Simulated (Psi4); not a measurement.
# MP2/6-31G(d) (spherical functions) run of SiNH4ClO (SMILES N[SiH](O)Cl)

What is the vertical ionisation energy of SiNH4ClO at MP2/6-31G* (spherical functions)? 

The results are computed with Psi4 1.11.

## 1. The system as given

SiNH4ClO: 8 atoms, total charge 0, spin state singlet. SMILES: `N[SiH](O)Cl`. The coordinates come from a PBE0-D4/def2-TZVP relaxation. This is one conformer, not always the lowest.

Bond lengths: N1–Si2 1.700 Å, Si2–O3 1.631 Å, Si2–Cl4 2.058 Å, N1–H5 1.006 Å, N1–H6 1.007 Å, Si2–H7 1.474 Å, O3–H8 0.960 Å. Angles: N1–Si2–O3 111.2°, N1–Si2–Cl4 104.5°, O3–Si2–Cl4 112.6°, N1–Si2–H7 117.4°, O3–Si2–H7 103.8°, Cl4–Si2–H7 107.5°, Si2–N1–H5 120.7°, Si2–N1–H6 121.4°, Si2–O3–H8 116.7°, H5–N1–H6 112.4°.

## 2. A single-point energy at MP2/6-31G(d) (spherical functions)

input.json reads:

```json
{
 "schema_name": "qcschema_input",
 "schema_version": 1,
 "molecule": {
  "schema_name": "qcschema_molecule",
  "schema_version": 2,
  "symbols": ["N", "Si", "O", "Cl", "H", "H", "H", "H"],
  "geometry": [-1.41691665, 1.67354146, -0.54613085, 0.99097238, -0.42745605, -0.21788542, 1.04180601, -1.62762111, 2.62086116, 0.32711159, -3.10217441, -2.96101186, -2.30017464, 1.88594667, -2.21608183, -1.52482001, 3.23596702, 0.53479249, 3.58424354, 0.52383208, -0.58316948, -0.52817845, -2.26993902, 3.2629901],
  "molecular_charge": 0,
  "molecular_multiplicity": 1,
  "fix_symmetry": "c1",
  "fix_com": true,
  "fix_orientation": true
 },
 "driver": "energy",
 "model": {
  "method": "mp2",
  "basis": "6-31G*"
 },
 "keywords": {
  "reference": "rhf",
  "puream": true,
  "e_convergence": 1e-09,
  "d_convergence": 1e-08,
  "scf_type": "pk",
  "num_frozen_docc": 12,
  "mp2_type": "conv"
 }
}
```

The run is started by

```sh
psi4 --qcschema input.json -n 1 --memory 2200MB
```

stdout:

```text
[...]
  Running in c1 symmetry.
[...]
  Nuclear repulsion =  228.759091881909143
[...]
  Multiplicity = 1
[...]
  Nalpha       = 25
  Nbeta        = 25
[...]
    Number of basis functions: 72
[...]
   @RHF iter   1:  -880.02460910223067   -5.53051e-01   7.55310e-03 ADIIS/DIIS
[...]
   @RHF iter  12:  -880.16208910605599   -3.41061e-13   2.70993e-09 DIIS
[...]
    Orbital Energies [Eh]
    ---------------------
    Doubly Occupied:
       1A   -104.798957     2A    -68.834892     3A    -20.572328
       4A    -15.553872     5A    -10.541242     6A     -8.009315
       7A     -8.006925     8A     -8.006860     9A     -6.185549
      10A     -4.293344    11A     -4.292181    12A     -4.291037
      13A     -1.356030    14A     -1.158569    15A     -1.087828
      16A     -0.763284    17A     -0.683921    18A     -0.668442
      19A     -0.579595    20A     -0.577817    21A     -0.529326
      22A     -0.501478    23A     -0.461159    24A     -0.453790
      25A     -0.424547
[...]
  @RHF Final Energy:  -880.16208910605599
   => Energetics <=
    Nuclear Repulsion Energy =            228.7590918819091428
    One-Electron Energy =               -1672.5777896361523744
    Two-Electron Energy =                 563.6566086481872162
    Total Energy =                       -880.1620891060559870
[...]
 Multipole Moments:
 ------------------------------------------------------------------------------------
     Multipole            Electronic (a.u.)      Nuclear  (a.u.)        Total (a.u.)
 ------------------------------------------------------------------------------------
 L = 1.  Multiply by 2.5417464519 to convert [e a0] to [Debye]
 Dipole X            :        -17.7770999           17.0816123           -0.6954876
 Dipole Y            :         57.5794350          -56.6517216            0.9277135
 Dipole Z            :         35.5491130          -35.2450929            0.3040201
 Magnitude           :                                                    1.1986590
[...]
	SCS-MP2 Total Energy (a.u.)        :  -880.69387236302487
	SOS-MP2 Total Energy (a.u.)        :  -880.68704969191879
	SCSN-MP2 Total Energy (a.u.)       :  -880.41132757052299
[...]
	SOS-PI-MP2 Total Energy (a.u.)     :  -880.72743127544675
[...]
	MP2 Total Energy (a.u.)            :  -880.70751770523680
[...]
```

The result, in JSON:

```text
{
 "driver": "energy",
 "model": {
  "method": "mp2",
  "basis": "6-31G*"
 },
 "success": true,
 "return_result": -880.7075177052368,
 "properties": {
  "calcinfo_nbasis": 72,
  "calcinfo_nmo": 72,
  "calcinfo_nalpha": 25,
  "calcinfo_nbeta": 25,
  "calcinfo_natom": 8,
  "nuclear_repulsion_energy": 228.75909188190914,
  "return_energy": -880.7075177052368,
  "scf_one_electron_energy": -1672.5777896361524,
  "scf_two_electron_energy": 563.6566086481872,
  "scf_dipole_moment": [-0.6954875708068009, 0.9277134593235274, 0.3040201096623605],
  "scf_total_energy": -880.162089106056,
  "scf_iterations": 12,
  "mp2_same_spin_correlation_energy": -0.14161276390173433,
  "mp2_opposite_spin_correlation_energy": -0.403815835279102,
  "mp2_singles_energy": 0.0,
  "mp2_doubles_energy": -0.5454285991808363,
  "mp2_correlation_energy": -0.5454285991808092,
  "mp2_total_energy": -880.7075177052368
 }
}
```

It took 4.8 s on 1 thread of AMD EPYC 7R43 (Zen 3), shared host; peak memory 0.29 GiB.

## 3. The doublet cation at the same level

calc.py reads:

```python
import psi4

psi4.set_memory('2200 MB')
psi4.set_num_threads(1)
psi4.core.set_output_file('clh4nosi.out', False)

m = psi4.geometry("""
1 2
N     -1.41691665     1.67354146    -0.54613085
Si     0.99097238    -0.42745605    -0.21788542
O      1.04180601    -1.62762111     2.62086116
Cl     0.32711159    -3.10217441    -2.96101186
H     -2.30017464     1.88594667    -2.21608183
H     -1.52482001     3.23596702     0.53479249
H      3.58424354     0.52383208    -0.58316948
H     -0.52817845    -2.26993902     3.26299010
units au
symmetry c1
no_reorient
no_com
""")

options = {'reference': 'uhf', 'puream': True, 'e_convergence': 1e-09, 'd_convergence': 1e-08, 'scf_type': 'pk', 'num_frozen_docc': 12, 'mp2_type': 'conv', 'maxiter': 100}
psi4.set_options(options)

e_tot, wfn = psi4.energy("mp2/6-31G*", molecule=m, return_wfn=True)
print(f'total energy {e_tot:.8f} hartree = {e_tot * 27.211386:.5f} eV')
```

The run is started by

```sh
python calc.py
```

clh4nosi.out:

```text
[...]
  Running in c1 symmetry.
[...]
  Nuclear repulsion =  228.759091881909143
[...]
  Multiplicity = 2
[...]
  Nalpha       = 25
  Nbeta        = 24
[...]
    Number of basis functions: 72
[...]
   @UHF iter   1:  -879.63372052779198   -1.62162e-01   6.73673e-03 DIIS/ADIIS
[...]
   @UHF iter  18:  -879.82095645445202   -2.04636e-12   7.73840e-09 DIIS
[...]
   @S^2 Observed:                7.597699906E-01
[...]
    Orbital Energies [Eh]
    ---------------------
    Alpha Occupied:
       1A   -104.988699     2A    -69.065793     3A    -20.773521
       4A    -15.976583     5A    -10.729993     6A     -8.197978
       7A     -8.195351     8A     -8.195243     9A     -6.420341
      10A     -4.528066    11A     -4.526411    12A     -4.525002
      13A     -1.585137    14A     -1.549265    15A     -1.279624
      16A     -1.057380    17A     -1.047207    18A     -0.940068
      19A     -0.923726    20A     -0.794552    21A     -0.764078
      22A     -0.738352    23A     -0.691990    24A     -0.644867
      25A     -0.639500
    Alpha Virtual:
[...]
  @UHF Final Energy:  -879.82095645445202
   => Energetics <=
    Nuclear Repulsion Energy =            228.7590918819091428
    One-Electron Energy =               -1660.7515151889483604
    Two-Electron Energy =                 552.1714668525871730
    Total Energy =                       -879.8209564544520163
  UHF NO Occupations:
  HONO-2 :   23  A 1.9990000
  HONO-1 :   24  A 1.9975140
[...]
 Multipole Moments:
 ------------------------------------------------------------------------------------
     Multipole            Electronic (a.u.)      Nuclear  (a.u.)        Total (a.u.)
 ------------------------------------------------------------------------------------
 L = 1.  Multiply by 2.5417464519 to convert [e a0] to [Debye]
 Dipole X            :        -18.5370901           17.0816123           -1.4554778
 Dipole Y            :         58.4457293          -56.6517216            1.7940077
 Dipole Z            :         34.9560898          -35.2450929           -0.2890031
 Magnitude           :                                                    2.3281757
[...]
	SCS-MP2 Total Energy (a.u.)        :  -880.31751409895901
	SOS-MP2 Total Energy (a.u.)        :  -880.27409862169088
	SCSN-MP2 Total Energy (a.u.)       :  -880.05019017442771
[...]
	SOS-PI-MP2 Total Energy (a.u.)     :  -880.34962231623069
[...]
	MP2 Total Energy (a.u.)            :  -880.32882135895545
[...]
```

On the terminal:

```text
total energy -880.32882136 hartree = -23954.96736 eV
```

Wall time 5.4 s (1 thread of AMD EPYC 7R43 (Zen 3), shared host); peak memory 0.3 GiB.

## 4. Results

Level: MP2/6-31G* (spherical functions), 12 core orbitals frozen.

| quantity | value |
| --- | --- |
| singlet SiNH4ClO: total energy | -880.70752 Eh |
| singlet SiNH4ClO: HOMO energy (Hartree–Fock orbitals) | -11.55 eV |
| singlet SiNH4ClO: LUMO energy (Hartree–Fock orbitals) | 4.81 eV |
| singlet SiNH4ClO: HOMO–LUMO gap (Hartree–Fock orbitals) | 16.36 eV |
| singlet SiNH4ClO: correlation energy (12 core orbitals frozen) | -545.4 mEh |
| doublet cation: total energy | -880.32882 Eh |
| doublet cation: HOMO energy (Hartree–Fock orbitals) (highest over α and β) | -17.34 eV |
| doublet cation: LUMO energy (Hartree–Fock orbitals) (lowest over α and β) | -7.36 eV |
| doublet cation: correlation energy (12 core orbitals frozen) | -507.9 mEh |
| doublet cation: ⟨S²⟩ of the reference determinant | 0.760 |
| vertical ionisation energy (to the doublet cation) | 10.305 eV |

What this shows: The vertical ionisation energy comes to 10.30 eV (994 kJ/mol).
